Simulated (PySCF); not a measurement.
# Ge, Ge⁺: excitation energies in aug-cc-pVDZ-DK

Aim: the excitation energy of germanium from differences of total energies, at each level of theory, and how far each lands from the tabulated value where there is one.

Program: PySCF 2.14.0. Level of theory: unrestricted determinants in a Gaussian basis, no spin-orbit coupling in the energies. These are calculated values, not measurements, unless marked.

### Step 1. Starting point

| Property | Result |
| --- | --- |
| Element | germanium (Z = 32) |
| Basis | aug-cc-pVDZ-DK (6s5p3d, 36 functions) |
| Hamiltonian | the spin-free X2C one-electron Hamiltonian (Gaussian nucleus) |
| State 1 | Ge: [Ar] 3d10 4s1 4p3, high-spin 5S determinant (an excited configuration) |
| State 2 | Ge⁺: [Ar] 3d10 4s2 4d1, 2D determinant (an excited configuration) |
| Needed too, but not shown | Ge [Ar] 3d10 4s2 4p2 (3P), Ge⁺ [Ar] 3d10 4s2 4p1 (2P) |
| Methods | UHF, LDA, PBE, PBE0, r2SCAN, BHandHLYP, M06-L, r2SCANh, TPSSh, MP2 |
| Core shells frozen in the correlated runs | valence: [Ar] 3d10 (for Ge) |

Outer shells as boxes (Hund's rule):

Ge [Ar] 3d10 4s1 4p3
```
[Ar] core
3d [↑↓][↑↓][↑↓][↑↓][↑↓]
4s [↑ ]
4p [↑ ][↑ ][↑ ]
```

Ge+ [Ar] 3d10 4s2 4d1
```
[Ar] core
3d [↑↓][↑↓][↑↓][↑↓][↑↓]
4s [↑↓]
4d [↑ ][  ][  ][  ][  ]
```

One driver process ran all states and methods and kept the integrals in memory. Each run is shown as a PySCF script that sums up its settings (the driver passes frozen orbitals as a list and adds second-order terms of double hybrids); the logs are those of the runs themselves. The driver starts from symmetry-adapted Hartree-Fock orbitals, holds the occupation by maximum overlap and uses a logarithmic radial grid for functionals, so a plain start would take other cycles.

The integrals over 36 functions and the set-up took 0.24 s of CPU time.

### Step 2. Ge [Ar] 3d10 4s1 4p3: the ladder of methods

Level: UHF.

input.py

```python
from pyscf import gto, scf, dft, mp, cc
import basis_set_exchange as bse
mol = gto.M(atom="Ge 0 0 0", charge=0, spin=4, symmetry="D2h",
            basis=gto.basis.parse(bse.get_basis("aug-cc-pVDZ-DK", elements=["Ge"], fmt="nwchem")),
            nucmod="G")
mf = scf.UHF(mol).sfx2c1e()
mf.irrep_nelec = {'Ag': (6, 5), 'B1g': (1, 1), 'B2g': (1, 1), 'B3g': (1, 1), 'B1u': (3, 2), 'B2u': (3, 2), 'B3u': (3, 2)}
mf.kernel()
```

Output:

```text
damping factor = 0
level_shift factor = 0
DIIS = <class 'pyscf.scf.diis.CDIIS'>
diis_start_cycle = 1
diis_space = 10
diis_damp = 0
SCF conv_tol = 1e-09
SCF conv_tol_grad = None
number electrons alpha = 18  beta = 14
cycle= 1 E= -2096.82961940265  delta_E= -6.8e-10  |g|= 6.18e-06  |ddm|= 0.000136
converged SCF energy = -2096.82961940265  <S^2> = 6.0022359  2S+1 = 5.0008943
```

It used 1.4 s of CPU time after the integrals (shared host).

The occupied shells:

```
shell  electrons  mean orbital energy (eV)  spread (eV)  rms radius (bohr)
 1s α          1                  -11180.0            0             0.0542
 1s β          1                  -11179.7            0             0.0542
 2s α          1                   -1455.3            0              0.227
 2s β          1                   -1455.0            0              0.227
 2p α          3                   -1267.4            0              0.203
 2p β          3                   -1267.2            0              0.203
 3s α          1                   -202.97            0              0.668
 3s β          1                   -202.13            0              0.668
 3p α          3                   -143.32            0              0.700
 3p β          3                   -142.67            0              0.700
 3d α          5                   -44.806            0              0.816
 3d β          5                   -44.358            0              0.816
 4s α          1                   -20.544            0               2.31
 4p α          3                    -9.305            0               2.93
```

⟨S²⟩ = 6.002, ⟨L²⟩ = 0.00.

Spin-orbit constants on these orbitals (cm⁻¹; bare nucleus, screened nucleus, mean field): 4p 1059, 993.2, 948.0.

Level: LDA.

Changes to input.py:

```diff
@@ -5,3 +5,3 @@
             nucmod="G")
-mf = scf.UHF(mol).sfx2c1e()
+mf = dft.UKS(mol, xc="LDA,VWN").sfx2c1e()
 mf.irrep_nelec = {'Ag': (6, 5), 'B1g': (1, 1), 'B2g': (1, 1), 'B3g': (1, 1), 'B1u': (3, 2), 'B2u': (3, 2), 'B3u': (3, 2)}
```

Output:

```text
damping factor = 0
level_shift factor = 0
DIIS = <class 'pyscf.scf.diis.CDIIS'>
diis_start_cycle = 1
diis_space = 10
diis_damp = 0
SCF conv_tol = 1e-09
SCF conv_tol_grad = None
number electrons alpha = 18  beta = 14
XC functionals = LDA,VWN
    P. A. M. Dirac.,  Math. Proc. Cambridge Philos. Soc. 26, 376 (1930)
    F. Bloch.,  Z. Phys. 57, 545 (1929)
    S. H. Vosko, L. Wilk, and M. Nusair.,  Can. J. Phys. 58, 1200 (1980)
cycle= 1 E= -2095.11190584496  delta_E= -0.00924  |g|= 0.0807  |ddm|= 0.532
cycle= 2 E= -2095.11305945849  delta_E= -0.00115  |g|= 0.0483  |ddm|= 0.244
cycle= 3 E= -2095.11393068175  delta_E= -0.000871  |g|= 0.00269  |ddm|= 0.156
cycle= 4 E= -2095.11393744577  delta_E= -6.76e-06  |g|= 2.17e-05  |ddm|= 0.0214
cycle= 5 E= -2095.11393744606  delta_E= -2.91e-10  |g|= 2.12e-07  |ddm|= 0.000146
converged SCF energy = -2095.11393744606  <S^2> = 6.0010714  2S+1 = 5.0004285
```

It used 0.46 s of CPU time after the integrals (shared host).

Level: PBE.

Changes to input.py:

```diff
@@ -5,3 +5,3 @@
             nucmod="G")
-mf = dft.UKS(mol, xc="LDA,VWN").sfx2c1e()
+mf = dft.UKS(mol, xc="PBE").sfx2c1e()
 mf.irrep_nelec = {'Ag': (6, 5), 'B1g': (1, 1), 'B2g': (1, 1), 'B3g': (1, 1), 'B1u': (3, 2), 'B2u': (3, 2), 'B3u': (3, 2)}
```

Output:

```text
damping factor = 0
level_shift factor = 0
DIIS = <class 'pyscf.scf.diis.CDIIS'>
diis_start_cycle = 1
diis_space = 10
diis_damp = 0
SCF conv_tol = 1e-09
SCF conv_tol_grad = None
number electrons alpha = 18  beta = 14
XC functionals = PBE
    J. P. Perdew, K. Burke, and M. Ernzerhof.,  Phys. Rev. Lett. 77, 3865 (1996)
    J. P. Perdew, K. Burke, and M. Ernzerhof.,  Phys. Rev. Lett. 78, 1396 (1997)
    J. P. Perdew, K. Burke, and M. Ernzerhof.,  Phys. Rev. Lett. 77, 3865 (1996)
    J. P. Perdew, K. Burke, and M. Ernzerhof.,  Phys. Rev. Lett. 78, 1396 (1997)
cycle= 1 E= -2098.12976105536  delta_E= -0.00806  |g|= 0.0746  |ddm|= 0.438
cycle= 2 E= -2098.13075482297  delta_E= -0.000994  |g|= 0.045  |ddm|= 0.244
cycle= 3 E= -2098.13151935756  delta_E= -0.000765  |g|= 0.00219  |ddm|= 0.141
cycle= 4 E= -2098.13152384727  delta_E= -4.49e-06  |g|= 2.27e-05  |ddm|= 0.0165
cycle= 5 E= -2098.13152384755  delta_E= -2.84e-10  |g|= 7.03e-07  |ddm|= 0.000136
converged SCF energy = -2098.13152384755  <S^2> = 6.0011135  2S+1 = 5.0004454
```

CPU time 0.63 s on a shared host, the integrals not counted.

Level: PBE0.

Changes to input.py:

```diff
@@ -5,3 +5,3 @@
             nucmod="G")
-mf = dft.UKS(mol, xc="PBE").sfx2c1e()
+mf = dft.UKS(mol, xc="PBE0").sfx2c1e()
 mf.irrep_nelec = {'Ag': (6, 5), 'B1g': (1, 1), 'B2g': (1, 1), 'B3g': (1, 1), 'B1u': (3, 2), 'B2u': (3, 2), 'B3u': (3, 2)}
```

Output:

```text
damping factor = 0
level_shift factor = 0
DIIS = <class 'pyscf.scf.diis.CDIIS'>
diis_start_cycle = 1
diis_space = 10
diis_damp = 0
SCF conv_tol = 1e-09
SCF conv_tol_grad = None
number electrons alpha = 18  beta = 14
XC functionals = PBE0
    C. Adamo and V. Barone.,  J. Chem. Phys. 110, 6158 (1999)
    M. Ernzerhof and G. E. Scuseria.,  J. Chem. Phys. 110, 5029 (1999)
cycle= 1 E= -2098.17311834454  delta_E= -0.00487  |g|= 0.0376  |ddm|= 0.319
cycle= 2 E= -2098.17346177854  delta_E= -0.000343  |g|= 0.0173  |ddm|= 0.138
cycle= 3 E= -2098.17357116533  delta_E= -0.000109  |g|= 0.000553  |ddm|= 0.0471
cycle= 4 E= -2098.17357134776  delta_E= -1.82e-07  |g|= 4.05e-05  |ddm|= 0.00385
cycle= 5 E= -2098.17357134946  delta_E= -1.7e-09  |g|= 1.11e-06  |ddm|= 0.000194
cycle= 6 E= -2098.17357134946  delta_E= -1.36e-12  |g|= 3.8e-08  |ddm|= 1.35e-05
converged SCF energy = -2098.17357134946  <S^2> = 6.0012148  2S+1 = 5.0004859
```

CPU time 0.64 s on a shared host, the integrals not counted.

Level: r2SCAN.

Changes to input.py:

```diff
@@ -5,3 +5,3 @@
             nucmod="G")
-mf = dft.UKS(mol, xc="PBE0").sfx2c1e()
+mf = dft.UKS(mol, xc="R2SCAN").sfx2c1e()
 mf.irrep_nelec = {'Ag': (6, 5), 'B1g': (1, 1), 'B2g': (1, 1), 'B3g': (1, 1), 'B1u': (3, 2), 'B2u': (3, 2), 'B3u': (3, 2)}
```

Output:

```text
damping factor = 0
level_shift factor = 0
DIIS = <class 'pyscf.scf.diis.CDIIS'>
diis_start_cycle = 1
diis_space = 10
diis_damp = 0
SCF conv_tol = 1e-09
SCF conv_tol_grad = None
number electrons alpha = 18  beta = 14
XC functionals = R2SCAN
    J. W. Furness, A. D. Kaplan, J. Ning, J. P. Perdew, and J. Sun.,  J. Phys. Chem. Lett. 11, 8208-8215 (2020)
    J. W. Furness, A. D. Kaplan, J. Ning, J. P. Perdew, and J. Sun.,  J. Phys. Chem. Lett. 11, 9248-9248 (2020)
    J. W. Furness, A. D. Kaplan, J. Ning, J. P. Perdew, and J. Sun.,  J. Phys. Chem. Lett. 11, 8208-8215 (2020)
    J. W. Furness, A. D. Kaplan, J. Ning, J. P. Perdew, and J. Sun.,  J. Phys. Chem. Lett. 11, 9248-9248 (2020)
cycle= 1 E= -2098.42158964628  delta_E= -0.00617  |g|= 0.0523  |ddm|= 0.42
cycle= 2 E= -2098.42214053701  delta_E= -0.000551  |g|= 0.0288  |ddm|= 0.151
cycle= 3 E= -2098.42244448576  delta_E= -0.000304  |g|= 0.00122  |ddm|= 0.0808
cycle= 4 E= -2098.4224454908  delta_E= -1.01e-06  |g|= 1.67e-05  |ddm|= 0.00802
cycle= 5 E= -2098.42244549137  delta_E= -5.76e-10  |g|= 2.39e-07  |ddm|= 0.000219
converged SCF energy = -2098.42244549137  <S^2> = 6.0023177  2S+1 = 5.000927
```

It used 1.1 s of CPU time after the integrals (shared host).

Level: BHandHLYP.

Changes to input.py:

```diff
@@ -5,3 +5,3 @@
             nucmod="G")
-mf = dft.UKS(mol, xc="R2SCAN").sfx2c1e()
+mf = dft.UKS(mol, xc="BHANDHLYP").sfx2c1e()
 mf.irrep_nelec = {'Ag': (6, 5), 'B1g': (1, 1), 'B2g': (1, 1), 'B3g': (1, 1), 'B1u': (3, 2), 'B2u': (3, 2), 'B3u': (3, 2)}
```

Output:

```text
damping factor = 0
level_shift factor = 0
DIIS = <class 'pyscf.scf.diis.CDIIS'>
diis_start_cycle = 1
diis_space = 10
diis_damp = 0
SCF conv_tol = 1e-09
SCF conv_tol_grad = None
number electrons alpha = 18  beta = 14
XC functionals = BHANDHLYP
    A. D. Becke.,  J. Chem. Phys. 98, 1372 (1993)
    Defined through Gaussian implementation.
cycle= 1 E= -2098.39591340962  delta_E= -0.00309  |g|= 0.0201  |ddm|= 0.265
cycle= 2 E= -2098.39604605181  delta_E= -0.000133  |g|= 0.00708  |ddm|= 0.0922
cycle= 3 E= -2098.39606405546  delta_E= -1.8e-05  |g|= 0.00038  |ddm|= 0.0154
cycle= 4 E= -2098.39606424015  delta_E= -1.85e-07  |g|= 2.04e-05  |ddm|= 0.00366
cycle= 5 E= -2098.39606424107  delta_E= -9.18e-10  |g|= 8.13e-07  |ddm|= 0.000231
converged SCF energy = -2098.39606424107  <S^2> = 6.0007935  2S+1 = 5.0003174
```

CPU time 0.62 s on a shared host, the integrals not counted.

Level: M06-L.

Changes to input.py:

```diff
@@ -5,3 +5,3 @@
             nucmod="G")
-mf = dft.UKS(mol, xc="BHANDHLYP").sfx2c1e()
+mf = dft.UKS(mol, xc="M06L").sfx2c1e()
 mf.irrep_nelec = {'Ag': (6, 5), 'B1g': (1, 1), 'B2g': (1, 1), 'B3g': (1, 1), 'B1u': (3, 2), 'B2u': (3, 2), 'B3u': (3, 2)}
```

Output:

```text
damping factor = 0
level_shift factor = 0
DIIS = <class 'pyscf.scf.diis.CDIIS'>
diis_start_cycle = 1
diis_space = 10
diis_damp = 0
SCF conv_tol = 1e-09
SCF conv_tol_grad = None
number electrons alpha = 18  beta = 14
XC functionals = M06L
    Y. Zhao and D. G. Truhlar.,  J. Chem. Phys. 125, 194101 (2006)
    Y. Zhao and D. G. Truhlar.,  J. Chem. Phys. 125, 194101 (2006)
    Y. Zhao and D. G. Truhlar.,  Theor. Chem. Acc. 120, 215 (2008)
cycle= 1 E= -2098.33154915469  delta_E= -0.00322  |g|= 0.0312  |ddm|= 0.187
cycle= 2 E= -2098.33176255243  delta_E= -0.000213  |g|= 0.0159  |ddm|= 0.131
cycle= 3 E= -2098.33186175114  delta_E= -9.92e-05  |g|= 0.00894  |ddm|= 0.0519
cycle= 4 E= -2098.3318670537  delta_E= -5.3e-06  |g|= 0.0372  |ddm|= 0.000812
cycle= 5 E= -2098.33186674379  delta_E= 3.1e-07  |g|= 0.0106  |ddm|= 0.000445
cycle= 6 E= -2098.33186674626  delta_E= -2.48e-09  |g|= 0.0106  |ddm|= 0.00315
cycle= 7 E= -2098.33186155508  delta_E= 5.19e-06  |g|= 0.0107  |ddm|= 0.000937
cycle= 8 E= -2098.33187101812  delta_E= -9.46e-06  |g|= 0.0619  |ddm|= 0.00196
cycle= 9 E= -2098.33186978591  delta_E= 1.23e-06  |g|= 0.0346  |ddm|= 4.83e-05
cycle= 10 E= -2098.33187220082  delta_E= -2.41e-06  |g|= 0.0227  |ddm|= 0.000214
[... 96 lines left out ...]
cycle= 41 E= -2098.33185825673  delta_E= 4.85e-07  |g|= 0.00785  |ddm|= 0.000405
cycle= 42 E= -2098.33186096752  delta_E= -2.71e-06  |g|= 0.00737  |ddm|= 0.00215
cycle= 43 E= -2098.33186189727  delta_E= -9.3e-07  |g|= 0.00686  |ddm|= 0.00164
cycle= 44 E= -2098.33185922761  delta_E= 2.67e-06  |g|= 0.00757  |ddm|= 0.00493
cycle= 45 E= -2098.33185678452  delta_E= 2.44e-06  |g|= 0.00688  |ddm|= 0.00196
cycle= 46 E= -2098.331858776  delta_E= -1.99e-06  |g|= 0.00723  |ddm|= 0.00203
cycle= 47 E= -2098.29952911037  delta_E= 0.0323  |g|= 0.219  |ddm|= 0.32
cycle= 48 E= -2097.6433253305  delta_E= 0.656  |g|= 0.895  |ddm|= 1.86
cycle= 49 E= -2098.32083423959  delta_E= -0.678  |g|= 0.129  |ddm|=  1.5
cycle= 50 E= -2098.33017239108  delta_E= -0.00934  |g|= 0.0486  |ddm|= 0.163
[... the stored log ends here ...]
```

It used 29 s of CPU time after the integrals (shared host).

This run did not converge, so its energy enters no difference.

Level: r2SCANh.

Changes to input.py:

```diff
@@ -5,3 +5,3 @@
             nucmod="G")
-mf = dft.UKS(mol, xc="M06L").sfx2c1e()
+mf = dft.UKS(mol, xc="HYB_MGGA_XC_R2SCANH").sfx2c1e()
 mf.irrep_nelec = {'Ag': (6, 5), 'B1g': (1, 1), 'B2g': (1, 1), 'B3g': (1, 1), 'B1u': (3, 2), 'B2u': (3, 2), 'B3u': (3, 2)}
```

Output:

```text
damping factor = 0
level_shift factor = 0
DIIS = <class 'pyscf.scf.diis.CDIIS'>
diis_start_cycle = 1
diis_space = 10
diis_damp = 0
SCF conv_tol = 1e-09
SCF conv_tol_grad = None
number electrons alpha = 18  beta = 14
XC functionals = HYB_MGGA_XC_R2SCANH
    M. Bursch, H. Neugebauer, S. Ehlert, and S. Grimme.,  J. Chem. Phys. 156, 134105 (2022)
cycle= 1 E= -2098.41119944786  delta_E= -0.0053  |g|= 0.0411  |ddm|= 0.39
cycle= 2 E= -2098.41156890794  delta_E= -0.000369  |g|= 0.0206  |ddm|= 0.128
cycle= 3 E= -2098.41172408674  delta_E= -0.000155  |g|= 0.000786  |ddm|= 0.0568
cycle= 4 E= -2098.41172443831  delta_E= -3.52e-07  |g|= 2e-05  |ddm|= 0.00481
cycle= 5 E= -2098.41172443931  delta_E= -1.01e-09  |g|= 5.63e-07  |ddm|= 0.000212
cycle= 6 E= -2098.41172443932  delta_E= -2.27e-12  |g|= 8.55e-09  |ddm|= 7.54e-06
converged SCF energy = -2098.41172443932  <S^2> = 6.0021628  2S+1 = 5.000865
```

CPU time 1.3 s on a shared host, the integrals not counted.

Level: TPSSh.

Changes to input.py:

```diff
@@ -5,3 +5,3 @@
             nucmod="G")
-mf = dft.UKS(mol, xc="HYB_MGGA_XC_R2SCANH").sfx2c1e()
+mf = dft.UKS(mol, xc="TPSSH").sfx2c1e()
 mf.irrep_nelec = {'Ag': (6, 5), 'B1g': (1, 1), 'B2g': (1, 1), 'B3g': (1, 1), 'B1u': (3, 2), 'B2u': (3, 2), 'B3u': (3, 2)}
```

Output:

```text
damping factor = 0
level_shift factor = 0
DIIS = <class 'pyscf.scf.diis.CDIIS'>
diis_start_cycle = 1
diis_space = 10
diis_damp = 0
SCF conv_tol = 1e-09
SCF conv_tol_grad = None
number electrons alpha = 18  beta = 14
XC functionals = TPSSH
    V. N. Staroverov, G. E. Scuseria, J. Tao, and J. P. Perdew.,  J. Chem. Phys. 119, 12129 (2003)
cycle= 1 E= -2098.38662620499  delta_E= -0.00664  |g|= 0.058  |ddm|= 0.338
cycle= 2 E= -2098.38735024046  delta_E= -0.000724  |g|= 0.0313  |ddm|= 0.205
cycle= 3 E= -2098.3877126441  delta_E= -0.000362  |g|= 0.00122  |ddm|= 0.09
cycle= 4 E= -2098.38771350912  delta_E= -8.65e-07  |g|= 9.03e-05  |ddm|= 0.00579
cycle= 5 E= -2098.38771351446  delta_E= -5.34e-09  |g|= 9.42e-06  |ddm|= 0.000396
cycle= 6 E= -2098.38771351451  delta_E= -5.73e-11  |g|= 2.43e-07  |ddm|= 1.53e-05
converged SCF energy = -2098.38771351451  <S^2> = 6.0013783  2S+1 = 5.0005513
```

It used 1.5 s of CPU time after the integrals (shared host).

### Step 3. Ge [Ar] 3d10 4s1 4p3, continued

Level: MP2 (valence).

Edit input.py of step 2 so:

```diff
@@ -5,4 +5,5 @@
             nucmod="G")
-mf = dft.UKS(mol, xc="TPSSH").sfx2c1e()
+mf = scf.UHF(mol).sfx2c1e()
 mf.irrep_nelec = {'Ag': (6, 5), 'B1g': (1, 1), 'B2g': (1, 1), 'B3g': (1, 1), 'B1u': (3, 2), 'B2u': (3, 2), 'B3u': (3, 2)}
 mf.kernel()
+mp.UMP2(mf, frozen=14).kernel()
```

No log was kept for this step.

CPU time 0.01 s on a shared host, the integrals not counted.

With 4 electrons correlated, the MP2 correlation energy is -0.01474 hartree (-0.01474 same spin, 0.00000 opposite spin); the SCS form gives -0.00491. Largest pairs of shells: 4p-4p -0.0123, 4s-4p -0.0025, 4s-4s 0.0000.

Radial density 4πr²ρ of Ge at UHF:

```
r (bohr)  density  spin density
0.000627    0.192         0.000
 0.00105    0.496         0.000
 0.00177     1.20         0.001
 0.00298     2.84         0.001
 0.00502     6.49         0.003
 0.00844     13.7         0.006
  0.0142     25.2         0.011
  0.0239     36.9         0.016
  0.0402     38.1         0.020
  0.0676     31.6         0.041
   0.114     41.2         0.091
   0.191     40.5         0.015
   0.322     22.6         0.052
   0.541     29.0         0.179
   0.910     12.6         0.054
    1.53     2.75         1.398
    2.57     1.57         1.542
    4.33    0.318         0.318
    7.28  0.00613         0.006
```

[end of part 1 of 2]
